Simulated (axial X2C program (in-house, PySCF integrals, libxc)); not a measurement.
# Linear BrPBr⁻ at several levels

Aim: the two bond lengths and stretching wavenumbers of linear BrPBr⁻, with and without spin–orbit coupling, at PBE0, LDA.

Computed with an in-house X2C program for linear molecules on PySCF integrals. Level: all-electron X2C, two-component (2c) or spin-free, Br dyall-av3z, P dyall-v3z.

All values are calculated.

2 further runs of the same task are left out: 2 set aside as unsound or not needed.

## 1. Input

task.json

```json
{
 "zs": [
  35,
  15,
  35
 ],
 "q": -1,
 "bas": [
  "dyall-av3z",
  "dyall-v3z",
  "dyall-av3z"
 ],
 "r0": [
  2.25,
  2.25
 ],
 "symm": 1,
 "scan": [
  "PBE0",
  "HF",
  "LDA"
 ],
 "levels": [
  "PBE0",
  "HF",
  "r2SCAN"
 ],
 "nst": 2
}
```

Keys: zs atomic numbers; q charge; bas basis sets; r0 starting distance in Å; symm equal bonds; scan levels of the two-bond scan; levels methods; nst determinants followed.

Started as:

```bash
$ python solin.py task.json out
```

Masses Br 78.918, P 30.974, Br 78.918 u.

## 2. Scan at PBE0, 2c

State: Ω = 1 (beyond evenly filled blocks: ω = -1/2, ω = 3/2). Energies above the lowest point, from the job's result record:

```tsv
r(Br–P) (Å)	r(P–Br) (Å)	E (meV)
2.4599	2.4599	26.41
2.4599	2.5230	8.14
2.4599	2.5861	7.40
2.5230	2.4599	8.14
2.5230	2.5230	0.00
2.5230	2.5861	8.74
2.5230	2.6492	30.56
2.5861	2.4599	7.40
2.5861	2.5230	8.74
2.5861	2.5861	26.34
2.6492	2.5230	30.56
2.6492	2.6492	94.28
```

A quadratic surface with cubic terms in each bond gives the minimum at 2.521 and 2.521 Å, force constants 0.666, 0.666 and coupling 0.36 mdyn/Å.

## 3. Scan at LDA, 2c

State: Ω = 1 (beyond evenly filled blocks: ω = -1/2, ω = 3/2). Energies above the lowest point, from the job's result record:

```tsv
r(Br–P) (Å)	r(P–Br) (Å)	E (meV)
2.4599	2.4599	1.64
2.4599	2.5230	0.00
2.4599	2.5861	15.47
2.5230	2.4599	0.00
2.5230	2.5230	6.87
2.5230	2.5861	30.25
2.5230	2.6492	66.39
2.5861	2.4599	15.47
2.5861	2.5230	30.25
2.5861	2.5861	61.00
2.6492	2.5230	66.39
2.6492	2.6492	153.27
```

A quadratic surface with cubic terms in each bond gives the minimum at 2.483 and 2.483 Å, force constants 0.739, 0.739 and coupling 0.30 mdyn/Å.

## 4. Scan at PBE0, spin-free

State: M_S = 1, Λ = 0 (beyond evenly filled blocks: π+α, π-α). Energies above the lowest point, from the job's result record:

```tsv
r(Br–P) (Å)	r(P–Br) (Å)	E (meV)
2.4599	2.4599	25.33
2.4599	2.5230	7.58
2.4599	2.5861	7.33
2.5230	2.4599	7.58
2.5230	2.5230	0.00
2.5230	2.5861	9.25
2.5230	2.6492	31.56
2.5861	2.4599	7.33
2.5861	2.5230	9.25
2.5861	2.5861	27.41
2.6492	2.5230	31.56
2.6492	2.6492	96.41
```

A quadratic surface with cubic terms in each bond gives the minimum at 2.520 and 2.520 Å, force constants 0.668, 0.668 and coupling 0.36 mdyn/Å.

## 5. The levels side by side

| level | r(Br–P) (Å) | r(P–Br) (Å) | lower stretch (cm⁻¹) | upper stretch (cm⁻¹) |
| --- | --- | --- | --- | --- |
| PBE0, 2c | 2.521 | 2.521 | 148.3 | 201.6 |
| LDA, 2c | 2.483 | 2.483 | 149.2 | 241.1 |
| PBE0, spin-free | 2.520 | 2.520 | 148.5 | 201.7 |
| LDA, spin-free | 2.482 | 2.482 | 149.5 | 241.3 |

Scans not shown above were run alike.

**Reading.** Over the levels the Br–P bond spans 2.482 to 2.521 Å and the P–Br bond 2.482 to 2.521 Å. At PBE0 going from spin-free to two-component moves the bonds by +0.001 and +0.001 Å. Each state is one determinant, the lowest of a limited PBE0 search; the stretches come from a fit to few points and are good to some per cent at best. For an anion the highest level of a functional can be positive, and the basis then holds the extra electron. The molecule was held linear; bending was not examined, so a bent shape may lie lower. Open-shell Ω = 0 determinants with evenly filled partner blocks cannot be reached by this program, so the Ω shown need not be the lowest component. Note: several unpaired electrons, one determinant need not be a pure state.

Timing: 10 timed runs behind this (inputs of 3 atoms) took 5.4 to 13 s of wall time each (median 13 s), on one thread of Arm Neoverse N1. The hosts were shared, so the times are rough.
